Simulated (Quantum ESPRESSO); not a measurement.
# SrCrN2 (P6_3/mmc) in Quantum ESPRESSO: reference runs

Aim: a first look at SrCrN2 with PBE, on the cell as given.

Everything below comes from runs of Quantum ESPRESSO 7.5. Logs are shortened: lines on timing, memory, paths and dates and some standing lists are left out, and cuts for length are marked.

### Step 1. Starting point

The structure is hexagonal, space group P6_3/mmc (No. 194). Conventional cell: a = 2.977 Å, b = 2.977 Å, c = 13.322 Å, α = 90.00°, β = 90.00°, γ = 120.00°. Sr (site symmetry -3m) is surrounded by 6 N at 2.64 Å and 6 Sr at 2.98 Å. Cr (site symmetry -6m2) has 6 N at 2.17 Å as nearest neighbours. Around N (site symmetry 3m) lie 3 Cr at 2.17 Å.

The cell was built by a generator and needn't be a form met in nature.

### Step 2. Single point, PBE, collinear spin, ferromagnetic start

The input, pw.in:

```
&CONTROL
  calculation = 'scf'
  prefix = 'pwscf'
  outdir = './tmp'
  pseudo_dir = './pseudo'
  tprnfor = .true.
  tstress = .true.
  disk_io = 'low'
/
&SYSTEM
  ibrav = 0
  nat = 8
  ntyp = 3
  ecutwfc = 60
  ecutrho = 480
  nbnd = 48
  occupations = 'smearing'
  smearing = 'fd'
  degauss = 0.00367493
  nspin = 2
  starting_magnetization(1) = 0
  starting_magnetization(2) = 0.2143
  starting_magnetization(3) = 0
/
&ELECTRONS
  conv_thr = 1.6d-09
  electron_maxstep = 120
  mixing_beta = 0.3
/
ATOMIC_SPECIES
Sr    87.6200 Sr_pbe_v1.uspp.F.UPF
Cr    51.9961 cr_pbe_v1.5.uspp.F.UPF
N     14.0070 N.pbe-n-radius_5.UPF
CELL_PARAMETERS angstrom
   2.9770861100    0.0000000000    0.0000000000
  -1.4885430600    2.5782322000    0.0000000000
   0.0000000000    0.0000000000   13.3223552900
ATOMIC_POSITIONS crystal
Sr     0.0000000000    0.0000000000    0.5000000000
Sr     0.0000000000    0.0000000000    0.0000000000
Cr     0.0000000000    0.0000000000    0.2500000000
Cr     0.0000000000    0.0000000000    0.7500000000
N      0.3333333300    0.6666666700    0.3491521500
N      0.6666666700    0.3333333300    0.8491521500
N      0.3333333300    0.6666666700    0.1508478500
N      0.6666666700    0.3333333300    0.6508478500
K_POINTS automatic
10 10 2 0 0 0
```

The input, pp_density.in:

```
&INPUTPP
  prefix = 'pwscf'
  outdir = './tmp'
  filplot = 'density.dat'
  plot_num = 0
/
&PLOT
  nfile = 1
  filepp(1) = 'density.dat'
  iflag = 3
  output_format = 6
  fileout = 'density.cube'
/
```

The input, pp_potential.in:

```
&INPUTPP
  prefix = 'pwscf'
  outdir = './tmp'
  filplot = 'potential.dat'
  plot_num = 11
/
&PLOT
  nfile = 1
  filepp(1) = 'potential.dat'
  iflag = 3
  output_format = 6
  fileout = 'potential.cube'
/
```

The input, pp_spin.in:

```
&INPUTPP
  prefix = 'pwscf'
  outdir = './tmp'
  filplot = 'spin.dat'
  plot_num = 6
/
&PLOT
  nfile = 1
  filepp(1) = 'spin.dat'
  iflag = 3
  output_format = 6
  fileout = 'spin.cube'
/
```

Potentials or basis: SSSP 1.3 efficiency PBE.

Started as:

```console
OMP_NUM_THREADS=1 pw.x -in pw.in > pw.out
OMP_NUM_THREADS=1 pp.x -in pp_density.in > pp_density.out
OMP_NUM_THREADS=1 pp.x -in pp_potential.in > pp_potential.out
OMP_NUM_THREADS=1 pp.x -in pp_spin.in > pp_spin.out
```

pw.out:

```text
This program is part of the open-source Quantum ESPRESSO suite
     for quantum simulation of materials; please cite
[... 9 lines left out ...]
     --------------------
     sticks:   dense  smooth     PW     G-vecs:    dense   smooth      PW
     Sum        1039     517    151               122473    43301    6997

     Using Slab Decomposition

     bravais-lattice index     =            0
     lattice parameter (alat)  =       5.6259  a.u.
     unit-cell volume          =     690.0666 (a.u.)^3
     number of atoms/cell      =            8
     number of atomic types    =            3
     number of electrons       =        68.00
     number of Kohn-Sham states=           48
     kinetic-energy cutoff     =      60.0000  Ry
     charge density cutoff     =     480.0000  Ry
     scf convergence threshold =      1.6E-09
     mixing beta               =       0.3000
     number of iterations used =            8  plain     mixing
     Exchange-correlation= PBE
                           (   1   4   3   4   0   0   0)

     celldm(1)=   5.625877  celldm(2)=   0.000000  celldm(3)=   0.000000
     celldm(4)=   0.000000  celldm(5)=   0.000000  celldm(6)=   0.000000

     crystal axes: (cart. coord. in units of alat)
               a(1) = (   1.000000   0.000000   0.000000 )
               a(2) = (  -0.500000   0.866025   0.000000 )
               a(3) = (   0.000000   0.000000   4.474965 )

     reciprocal axes: (cart. coord. in units 2 pi/alat)
               b(1) = (  1.000000  0.577350 -0.000000 )
               b(2) = (  0.000000  1.154701  0.000000 )
               b(3) = (  0.000000 -0.000000  0.223465 )

     PseudoPot. # 1 for Sr read from file:
     Sr_pbe_v1.uspp.F.UPF
     Pseudo is Ultrasoft + core correction, Zval = 10.0
     Generated by new atomic code, or converted to UPF format
     Using radial grid of  883 points,  6 beta functions with:
                l(1) =   0
                l(2) =   0
                l(3) =   1
                l(4) =   1
                l(5) =   2
                l(6) =   2
     Q(r) pseudized with  6 coefficients,  rinner =    1.400   1.400   1.400
                                                       1.400   1.400

     PseudoPot. # 2 for Cr read from file:
     cr_pbe_v1.5.uspp.F.UPF
     Pseudo is Ultrasoft + core correction, Zval = 14.0
     Generated by new atomic code, or converted to UPF format
     Using radial grid of  857 points,  6 beta functions with:
                l(1) =   0
                l(2) =   0
[... 523 lines left out ...]

          k = 0.0000-0.5774-0.1117 (  5464 PWs)   bands (ev):

   -59.5071 -59.5071 -30.9017 -30.9017 -30.7892 -30.7892 -30.7413 -30.7413
   -22.7994 -22.7994  -7.1698  -7.1698  -4.6395  -4.6395  -4.5623  -4.5623
    -0.5045  -0.5045   0.1515   0.1515   7.5910   7.5910   8.4593   8.4593
     8.9393   8.9393  10.1491  10.1491  10.5470  10.5470  11.4867  11.4867
    11.9544  11.9544  12.4692  12.4692  13.6887  13.6887  13.8933  13.8933
    15.0765  15.0765  15.3269  15.3269  17.9690  17.9690  20.1496  20.1496
[... 138 lines left out ...]
   -59.5052 -59.5052 -30.8704 -30.8704 -30.8403 -30.8403 -30.7386 -30.7386
   -22.7265 -22.7265  -6.5399  -6.5399  -5.9524  -5.9524  -4.4457  -4.4457
    -0.3058  -0.3058   0.2037   0.2037   8.3010   8.3010   8.5705   8.5705
     8.9884   8.9884   9.3908   9.3908  10.3178  10.3178  10.5477  10.5477
    12.3713  12.3713  13.4569  13.4569  14.1572  14.1572  14.4791  14.4791
    14.8862  14.8862  15.8870  15.8870  17.1109  17.1109  18.8426  18.8426

 ------ SPIN DOWN ----------

          k = 0.0000 0.0000 0.0000 (  5337 PWs)   bands (ev):

   -59.5243 -59.5243 -30.7658 -30.7657 -30.7540 -30.7540 -30.7540 -30.7540
   -23.4492 -23.4489  -5.6735  -5.6072  -3.9145  -3.9145  -3.9145  -3.9145
    -1.9937  -1.1913  -0.8762   0.0347   7.3195   8.2355  10.0289  10.4670
    10.4670  10.5180  10.5180  11.3255  11.3255  11.4228  11.4228  11.6791
    11.8199  12.9197  13.5781  13.9537  14.3181  14.3181  14.3364  14.3364
    14.6349  14.6349  14.6734  14.6734  16.8011  16.8011  16.8493  16.8493
[... 75 lines left out ...]
   -59.5086 -59.5086 -30.8876 -30.8876 -30.7858 -30.7858 -30.7433 -30.7433
   -22.8664 -22.8664  -6.9048  -6.9048  -4.6828  -4.6828  -4.5750  -4.5750
    -0.5955  -0.5955   0.0806   0.0806   7.8378   7.8378   8.5429   8.5429
     9.1042   9.1042  10.2430  10.2430  10.6310  10.6310  11.3879  11.3879
    11.9926  11.9926  12.5060  12.5060  13.7568  13.7568  14.0113  14.0113
    15.0002  15.0002  15.2840  15.2840  18.0676  18.0676  19.7432  19.7432

          k = 0.0000-0.5774 0.0000 (  5406 PWs)   bands (ev):

   -59.5069 -59.5069 -30.9016 -30.9016 -30.7891 -30.7891 -30.7409 -30.7409
   -22.7992 -22.7990  -7.1692  -7.1688  -4.6392  -4.6390  -4.5675  -4.5566
    -0.6201  -0.2759  -0.1068   0.2972   7.3662   7.9660   8.3022   8.3087
     9.0234   9.2918   9.7653  10.0825  10.2280  11.2218  11.3499  11.6140
    11.6552  12.2744  12.2828  12.4546  13.6620  13.7234  13.8577  13.9453
    14.8987  15.1514  15.2918  15.4972  17.5671  18.3624  19.8264  20.2333

          k = 0.0000-0.5774-0.1117 (  5464 PWs)   bands (ev):

   -59.5069 -59.5069 -30.9016 -30.9016 -30.7891 -30.7891 -30.7409 -30.7409
   -22.7991 -22.7991  -7.1690  -7.1690  -4.6391  -4.6391  -4.5621  -4.5621
    -0.5046  -0.5046   0.1514   0.1514   7.5911   7.5911   8.4594   8.4594
     8.9393   8.9393  10.1491  10.1491  10.5471  10.5471  11.4866  11.4866
    11.9552  11.9552  12.4704  12.4704  13.6888  13.6888  13.8935  13.8935
    15.0767  15.0767  15.3269  15.3269  17.9694  17.9694  20.1498  20.1498
[... 138 lines left out ...]
   -59.5050 -59.5050 -30.8703 -30.8703 -30.8402 -30.8402 -30.7383 -30.7383
   -22.7262 -22.7262  -6.5392  -6.5392  -5.9518  -5.9518  -4.4455  -4.4455
    -0.3059  -0.3059   0.2036   0.2036   8.3010   8.3010   8.5705   8.5705
     8.9884   8.9884   9.3908   9.3908  10.3178  10.3178  10.5477  10.5477
    12.3714  12.3714  13.4572  13.4572  14.1574  14.1574  14.4797  14.4797
    14.8864  14.8864  15.8885  15.8885  17.1125  17.1125  18.8430  18.8430

     the Fermi energy is    12.4668 ev

!    total energy              =    -572.00634987 Ry
     estimated scf accuracy    <          1.0E-09 Ry
     smearing contrib. (-TS)   =      -0.00183501 Ry
     internal energy E=F+TS    =    -572.00451486 Ry

     The total energy is F=E-TS. E is the sum of the following terms:
     one-electron contribution =    -224.09345498 Ry
     hartree contribution      =     146.10207839 Ry
     xc contribution           =    -102.62080895 Ry
     ewald contribution        =    -391.39232931 Ry

     total magnetization       =     0.00 Bohr mag/cell
     absolute magnetization    =     0.00 Bohr mag/cell

     convergence has been achieved in  27 iterations

     negative rho (up, down):  6.556E-02 6.557E-02

     Forces acting on atoms (cartesian axes, Ry/au):

     atom    1 type  1   force =     0.00000000   -0.00000000    0.00000000
     atom    2 type  1   force =     0.00000000    0.00000000    0.00000000
     atom    3 type  2   force =     0.00000000    0.00000000    0.00000000
     atom    4 type  2   force =    -0.00000000   -0.00000000    0.00000000
     atom    5 type  3   force =     0.00000000   -0.00000000   -0.07032890
     atom    6 type  3   force =    -0.00000000   -0.00000000   -0.07032890
     atom    7 type  3   force =    -0.00000000   -0.00000000    0.07032890
     atom    8 type  3   force =     0.00000000    0.00000000    0.07032890

     Total force =     0.140658     Total SCF correction =     0.000021

     Computing stress (Cartesian axis) and pressure

     negative rho (up, down):  6.556E-02 6.557E-02
          total   stress  (Ry/bohr**3)                   (kbar)     P=     -174.44
  -0.00021057  -0.00000000   0.00000000          -30.98       -0.00        0.00
  -0.00000000  -0.00021057   0.00000000           -0.00      -30.98        0.00
   0.00000000   0.00000000  -0.00313626            0.00        0.00     -461.36

=------------------------------------------------------------------------------=
   JOB DONE.
=------------------------------------------------------------------------------=
```

pp_density.out:

```text
This program is part of the open-source Quantum ESPRESSO suite
     for quantum simulation of materials; please cite
         "P. Giannozzi et al., J. Phys.:Condens. Matter 21 395502 (2009);
         "P. Giannozzi et al., J. Phys.:Condens. Matter 29 465901 (2017);
         "P. Giannozzi et al., J. Chem. Phys. 152 154105 (2020);
     in publications or presentations arising from this work. More details at

     IMPORTANT: XC functional enforced from input :
     Exchange-correlation= PBE
                           (   1   4   3   4   0   0   0)
     Any further DFT definition will be discarded
     Please, verify this is what you really want

     G-vector sticks info
     --------------------
     sticks:   dense  smooth     PW     G-vecs:    dense   smooth      PW
     Sum        1039     517    151               122473    43301    6997

     Using Slab Decomposition

     Check: negative core charge=   -0.000006

     negative rho (up, down):  6.556E-02 6.557E-02

     Calling punch_plot, plot_num =   0
     Writing data to file  density.dat
     Reading data from file  density.dat

     Writing data to be plotted to file density.cube
     Plot Type: 3D                     Output format: Gaussian cube

=------------------------------------------------------------------------------=
   JOB DONE.
=------------------------------------------------------------------------------=
```

pp_potential.out:

```text
This program is part of the open-source Quantum ESPRESSO suite
     for quantum simulation of materials; please cite
         "P. Giannozzi et al., J. Phys.:Condens. Matter 21 395502 (2009);
         "P. Giannozzi et al., J. Phys.:Condens. Matter 29 465901 (2017);
         "P. Giannozzi et al., J. Chem. Phys. 152 154105 (2020);
     in publications or presentations arising from this work. More details at

     IMPORTANT: XC functional enforced from input :
     Exchange-correlation= PBE
                           (   1   4   3   4   0   0   0)
     Any further DFT definition will be discarded
     Please, verify this is what you really want

     G-vector sticks info
     --------------------
     sticks:   dense  smooth     PW     G-vecs:    dense   smooth      PW
     Sum        1039     517    151               122473    43301    6997

     Using Slab Decomposition

     Check: negative core charge=   -0.000006

     negative rho (up, down):  6.556E-02 6.557E-02

     Calling punch_plot, plot_num =  11
     Writing data to file  potential.dat
     Reading data from file  potential.dat

     Writing data to be plotted to file potential.cube
     Plot Type: 3D                     Output format: Gaussian cube

=------------------------------------------------------------------------------=
   JOB DONE.
=------------------------------------------------------------------------------=
```

Run time: 7.4 min. Hardware: 1 thread of AMD EPYC 9R14 (Zen 4), shared host; peak memory 0.74 GiB.

Results:

```
Free energy                                           : -7782.5429 eV
Pressure                                              : -17.4 GPa
Largest force                                         : 1.808 eV/Å
Band gap on the k mesh                                : none (metal or under the smearing width)
Net moment                                            : 0.00 μB per cell
Absolute moment                                       : 0.00 μB per cell
Valence electrons inside the program's atomic spheres : Sr 7.56; Cr 11.26; N 4.51
```

Forces on the atoms (eV/Å):
```
Sr   0.000  0.000  0.000
Sr   0.000  0.000  0.000
Cr   0.000  0.000  0.000
Cr   0.000  0.000  0.000
N    0.000  0.000 -1.808
N    0.000  0.000 -1.808
N    0.000  0.000  1.808
N    0.000  0.000  1.808
```

Stress tensor (GPa, compression positive):
```
 -3.10   0.00   0.00
  0.00  -3.10   0.00
  0.00   0.00 -46.14
```

Levels at points of the mesh, in eV from the Fermi level:
Spin up:
| k point | band 32 | band 33 | band 34 | band 35 | band 36 | band 37 |
| --- | --- | --- | --- | --- | --- | --- |
| (0.00, 0.00, 0.00) | -0.79 | -0.65 | 0.45 | 1.11 | 1.49 | 1.85 |
| (0.00, 0.00, -0.50) | -1.09 | 0.05 | 0.05 | 1.35 | 1.35 | 1.86 |
| (0.00, -0.50, 0.00) | -0.85 | -0.81 | -0.19 | -0.19 | -0.01 | 1.20 |
| (0.00, -0.50, -0.50) | -0.98 | -0.51 | -0.51 | 0.00 | 0.00 | 1.22 |
Spin down:
```csv
k point,band 30,band 31,band 32,band 33,band 34,band 35,band 36,band 37,band 38,band 39
"(0.00, 0.00, 0.00)",-1.04,-1.04,-0.79,-0.65,0.45,1.11,1.49,1.85,1.85,1.87
"(0.00, 0.00, -0.50)",-1.09,-1.09,-1.09,0.05,0.05,1.35,1.35,1.86,1.86,1.86
"(0.00, -0.50, 0.00)",-1.24,-1.12,-0.85,-0.81,-0.19,-0.18,-0.01,1.20,1.26,1.39
"(0.00, -0.50, -0.50)",-1.92,-0.98,-0.98,-0.51,-0.51,0.00,0.00,1.22,1.22,1.43
```

Caveat: the starting moments collapsed, and a magnetic state may lie lower; so large a pressure means that the cell lies far from this level's equilibrium, or that cutoff or potentials fall short; forces of over 1 eV/Å show positions far from the minimum, so gaps and moduli don't describe the material at rest. With open d or f shells a metallic result of PBE can be an artefact of self-interaction; +U or a hybrid may open a gap.
